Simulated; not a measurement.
# SiPbCl2: the cost of one run

Method: DFT PBE+D3(BJ), scalar-relativistic, plane waves, PAW.

## 1. The starting structure

Symmetry: P3m1, No. 156, trigonal system. The conventional cell has a = 4.197 Å, b = 4.197 Å, c = 25.467 Å, α = 90.00°, β = 90.00°, γ = 120.00°. Si (site symmetry 3m) has 1 Cl at 2.13 Å and 3 Pb at 2.57 Å as nearest neighbours. Around Pb (site symmetry 3m) lie 1 Cl at 2.48 Å and 3 Si at 2.57 Å. Cl (site symmetry 3m) has 1 Si at 2.13 Å as nearest neighbours. Around Cl (site symmetry 3m) lie 1 Pb at 2.48 Å.

Coordinates:

```xyz
4
Lattice="4.1968 0.0000 0.0000 -2.0984 3.6345 0.0000 0.0000 0.0000 25.4667" Properties=species:S:1:pos:R:3 pbc="T T T"
Si    0.0000    2.4230   13.3367
Pb    2.0984    1.2115   12.4800
Cl    0.0000    2.4230   15.4667
Cl    2.0984    1.2115   10.0000
```

Free-standing sheet.

## 2. Relaxing the sheet and its cell in the plane

input.yaml reads:

```yaml
crystal:
  lattice:
    - [4.19681, 0.0, 0.0]
    - [-2.098405, 3.63454407, 0.0]
    - [0.0, 0.0, 25.4666665394]
  atoms:
    - { symbol: Si, position: [0.33333333, 0.66666667, 0.5236911021] }
    - { symbol: Pb, position: [0.66666667, 0.33333333, 0.4900523602] }
    - { symbol: Cl, position: [0.33333333, 0.66666667, 0.607329841] }
    - { symbol: Cl, position: [0.66666667, 0.33333333, 0.392670159] }
basis:
  ecutwfc: 420.0
  fft_grid_basis: typed
kpoints:
  mp_grid: { grid: [9, 9, 1] }
hamiltonian:
  xc: pbe
  dispersion: d3bj
  pseudopotentials: { kind: paw }
scf:
  occupations: { method: gaussian, width: 0.05 }
output:
  forces: true
  eigenvalues: true
  stress: true
efield:
  axis: 3
  dipole_correction: true
  ramp_width: 0.04
relax:
  adjacent_minimum: "off"
  f_tol: 0.02
  max_steps: 60
  cell: { fix: [c, alpha, beta], stress_tol: 0.05 }
```

Command:

```sh
$ dft run input.yaml --threads 1 --pin off --max-ram 2211MiB --backend cpu --events-out ev --progress --plain --runs-dir out
```

Q: Estimate wall time and peak memory on 1 thread of Arm Neoverse N1, shared host.

About 2.5 min, with a peak of 0.56 GiB.
